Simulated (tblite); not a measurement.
# GaAlSiH4S (SMILES [AlH]1[SiH2][GaH][S]1) at GFN2-xTB

Aim: the vertical ionisation energy of GaAlSiH4S at GFN2-xTB, from 2 runs. 

Program for the calculation: tblite 0.8.0.

33 further runs of the same task are left out: 33 set aside as unsound or not needed.

### Step 1. Starting point

GaAlSiH4S: 8 atoms, total charge 0, spin state singlet. SMILES: `[AlH]1[SiH2][GaH][S]1`. Geometry: relaxed at PBE0-D4/def2-TZVP.

Bond lengths: Al1–Si2 2.440 Å, Si2–Ga3 2.413 Å, Al1–S4 2.193 Å, Ga3–S4 2.250 Å, Al1–H5 1.584 Å, Si2–H6 1.491 Å, Si2–H7 1.492 Å, Ga3–H8 1.565 Å. Some angles: Al1–Si2–Ga3 77.4°, Si2–Al1–S4 98.5°, Si2–Ga3–S4 97.8°, Al1–S4–Ga3 86.1°, Al1–Si2–H6 121.0°, Al1–Si2–H7 117.3°, Ga3–Si2–H6 116.6°, Ga3–Si2–H7 113.3°, Si2–Al1–H5 139.1°, S4–Al1–H5 122.4°.

### Step 2. Energy and gradient at GFN2-xTB

Input file script.py:

```python
"""GFN2-xTB energy and gradient"""
import json
import numpy as np
from tblite.interface import Calculator

symbols = ["Al", "Si", "Ga", "S", "H", "H", "H", "H"]
numbers = np.array([13, 14, 31, 16, 1, 1, 1, 1])
positions = np.array([  # bohr
    [-0.913872, 1.987992, -2.246695],
    [1.744595, 0.883825, 1.354934],
    [-0.873242, -2.819660, 0.877400],
    [-3.005609, -1.573575, -2.582878],
    [-1.408980, 4.314812, -4.063856],
    [1.532379, 2.274663, 3.795137],
    [4.474305, 0.395142, 0.848109],
    [-1.549386, -5.463198, 2.017850],
])

calc = Calculator("GFN2-xTB", numbers, positions, charge=0, uhf=0)
calc.set("accuracy", 0.1)
calc.add("spin-polarization", 1.0)
res = calc.singlepoint()

print(f"total energy: {res.get('energy') * 2625.4996:.8f} kJ/mol")
eps = np.atleast_2d(res.get("orbital-energies")) * 27.211386
occ = np.atleast_2d(res.get("orbital-occupations"))
filled = occ.sum(axis=0) if eps.shape[0] == 1 else occ[0]
homo = np.nonzero(filled > 0.5)[0].max()
print("  MO   occupation   energy/eV")
for i in range(max(0, homo - 4), min(eps.shape[1], homo + 5)):
    print(f"{i + 1:4d} {filled[i]:10.4f} {eps[0, i]:12.4f}")
mu = res.get("dipole") * 2.541746
print(f"|mu|: {np.linalg.norm(mu):.4f} D, components " + " ".join(f"{c:.4f}" for c in mu))
q = res.get("charges")
g = res.get("gradient")
print("atom     charge      dE/dx        dE/dy        dE/dz   (Eh/bohr)")
for i, s in enumerate(symbols):
    print(f"{s:<2}{i + 1:<3} {q[i]:9.4f} {g[i, 0]:12.7f} {g[i, 1]:12.7f} {g[i, 2]:12.7f}")
print(f"gradient norm {np.linalg.norm(g):.6f} Eh/bohr")
out = {k: np.asarray(res.get(k)).tolist() for k in ("energy", "gradient", "charges", "dipole", "orbital-energies", "orbital-occupations")}
out.update(symbols=symbols, positions=(positions * 0.529177210903).tolist())
json.dump(out, open("results.json", "w"))
```

On the command line:

```sh
python script.py
```

The program printed:

```text
------------------------------------------------------------
  cycle        total energy    energy error   density error
------------------------------------------------------------
      1     -9.068094124469  -9.1161677E+00   6.0577567E-01
      2     -9.218841425411  -1.5074730E-01   3.6947057E-01
      3     -9.232780713409  -1.3939288E-02   2.5945877E-01
      4     -9.289016371570  -5.6235658E-02   6.6656560E-02
      5     -9.288749890393   2.6648118E-04   4.7406310E-02
      6     -9.291359826696  -2.6099363E-03   1.5279752E-02
      7     -9.291529670718  -1.6984402E-04   1.1443525E-02
      8     -9.291769183822  -2.3951310E-04   4.1658322E-03
      9     -9.291770729838  -1.5460156E-06   1.6948563E-03
     10     -9.291772948281  -2.2184428E-06   1.1667263E-03
     11     -9.291774235826  -1.2875451E-06   3.0108672E-04
     12     -9.291774597639  -3.6181290E-07   1.8355862E-04
     13     -9.291774615044  -1.7405538E-08   3.1828431E-05
     14     -9.291774615189  -1.4536106E-10   8.3998021E-06
     15     -9.291774615341  -1.5105961E-10   5.1915967E-06
     16     -9.291774615362  -2.1044499E-11   1.5211039E-06
------------------------------------------------------------

 total:                                   0.067 sec
total energy: -24395.55053592 kJ/mol
  MO   occupation   energy/eV
   6     1.0000     -11.4285
   7     1.0000     -11.1248
   8     1.0000     -10.6013
   9     1.0000     -10.3703
  10     1.0000      -9.8783
  11     0.0000      -6.9926
  12     0.0000      -6.9282
  13     0.0000      -6.4478
  14     0.0000      -6.0606
|mu|: 4.4768 D, components 3.1666 1.6061 2.7267
atom     charge      dE/dx        dE/dy        dE/dz   (Eh/bohr)
Al1      0.3360    0.0010085   -0.0087584    0.0062370
Si2      0.3498   -0.0105298   -0.0130784   -0.0040952
Ga3      0.0766   -0.0064676   -0.0026284   -0.0057862
S 4     -0.4040    0.0115302    0.0037383    0.0108859
H 5     -0.1525    0.0001932    0.0072926   -0.0038337
H 6     -0.0662   -0.0021073    0.0029969    0.0000872
H 7     -0.0634    0.0008071    0.0007224   -0.0032034
H 8     -0.0764    0.0055656    0.0097150   -0.0002917
gradient norm 0.031324 Eh/bohr
```

Run time: 0.72 s. Hardware: 1 thread of Intel Xeon at 2.50GHz (Skylake/Cascade Lake), shared host.

### Step 3. The doublet cation at the same level

Input file xtb_job.py:

```python
# GFN2-xTB energy and gradient with ASE
import json
import numpy as np
from ase import Atoms
from ase.units import Bohr
from tblite.ase import TBLite
from ase.units import Hartree
from ase.units import Debye

atoms = Atoms(["Al", "Si", "Ga", "S", "H", "H", "H", "H"], positions=Bohr * np.array([
    [-0.913872, 1.987992, -2.246695],
    [1.744595, 0.883825, 1.354934],
    [-0.873242, -2.819660, 0.877400],
    [-3.005609, -1.573575, -2.582878],
    [-1.408980, 4.314812, -4.063856],
    [1.532379, 2.274663, 3.795137],
    [4.474305, 0.395142, 0.848109],
    [-1.549386, -5.463198, 2.017850],
]))
start = atoms.get_positions()

atoms.calc = TBLite(
    method="GFN2-xTB",
    charge=1,
    multiplicity=2,
    accuracy=0.1,
    spin_polarization=1.0,
)
print(f"E: {atoms.get_potential_energy() / Hartree:.6f} Eh")
print(f"Dipole: {np.linalg.norm(atoms.get_dipole_moment()) / Debye:.4f} D")
print("Charges:", np.round(atoms.get_charges(), 4))
print("Forces (eV/angstrom):")
for a, F in zip(atoms, atoms.get_forces()):
    print(f"{a.symbol:<2} {F[0]:11.6f} {F[1]:11.6f} {F[2]:11.6f}")
json.dump(dict(energy=atoms.get_potential_energy(), forces=atoms.get_forces().tolist(), dipole=atoms.get_dipole_moment().tolist(), charges=atoms.get_charges().tolist(),
               symbols=atoms.get_chemical_symbols(), start=start.tolist(), final=atoms.positions.tolist()), open("results.json", "w"))
```

On the command line:

```sh
python xtb_job.py
```

The program printed:

```text
------------------------------------------------------------
  cycle        total energy    energy error   density error
------------------------------------------------------------
      1     -8.621930926611  -8.6700045E+00   6.1220328E-01
      2     -8.790549803025  -1.6861888E-01   3.6926966E-01
      3     -8.745778458009   4.4771345E-02   2.4644448E-01
      4     -8.833436665660  -8.7658208E-02   8.1195655E-02
      5     -8.837477839741  -4.0411741E-03   4.1053649E-02
      6     -8.839048940891  -1.5711011E-03   2.2316674E-02
      7     -8.839230473600  -1.8153271E-04   1.1926073E-02
      8     -8.839285576455  -5.5102855E-05   8.2890128E-03
      9     -8.839351105091  -6.5528636E-05   2.9855925E-03
     10     -8.839357013514  -5.9084226E-06   9.6307944E-04
     11     -8.839357515529  -5.0201508E-07   3.3614133E-04
     12     -8.839357589370  -7.3840928E-08   1.0211787E-04
     13     -8.839357590996  -1.6257751E-09   4.0103669E-05
     14     -8.839357591635  -6.3925576E-10   1.4672263E-05
     15     -8.839357591614   2.0682123E-11   1.1354237E-05
     16     -8.839357591791  -1.7729818E-10   2.4140103E-06
     17     -8.839357591793  -1.5898394E-12   1.0595456E-06
------------------------------------------------------------

 total:                                   0.088 sec
E: -8.839358 Eh
Dipole: 3.5150 D
Charges: [ 0.4075  0.4701  0.271  -0.2097 -0.0308  0.0239  0.024   0.0439]
Forces (eV/angstrom):
Al   -0.770630    0.500025   -1.125155
Si    1.506937    1.413299    0.821158
Ga   -0.611076   -1.007796    0.017597
S    -0.490986   -0.064357   -0.575866
H     0.217061   -0.345113    0.424221
H     0.127779   -0.151472    0.062577
H     0.015080   -0.061987    0.172625
H     0.005834   -0.282599    0.202843
```

Run time: 0.64 s. Hardware: 1 thread of Intel Xeon at 2.50GHz (Skylake/Cascade Lake), shared host.

### Step 4. Results

At GFN2-xTB:

| quantity | value |
| --- | --- |
| singlet GaAlSiH4S: total energy | -9.29177 Eh |
| singlet GaAlSiH4S: dipole moment | 4.48 D |
| singlet GaAlSiH4S: HOMO energy | -9.88 eV |
| singlet GaAlSiH4S: LUMO energy | -6.99 eV |
| singlet GaAlSiH4S: HOMO–LUMO gap | 2.89 eV |
| singlet GaAlSiH4S: largest force on an atom | 0.889 eV/Å |
| doublet cation: total energy | -8.83936 Eh |
| doublet cation: largest force on an atom | 2.223 eV/Å |
| vertical ionisation energy (to the doublet cation) | 12.311 eV |

What this shows: Removing an electron at fixed nuclei costs 12.31 eV (284 kcal/mol). The largest force (singlet GaAlSiH4S) is 0.89 eV/Å: the shape isn't a stationary point for this species at this level. xTB total energies overstate such differences by several eV unless an empirical shift is taken off; none is applied here. Mulliken charges (doublet cation) run from -0.21 on S4 to +0.47 on Si2.
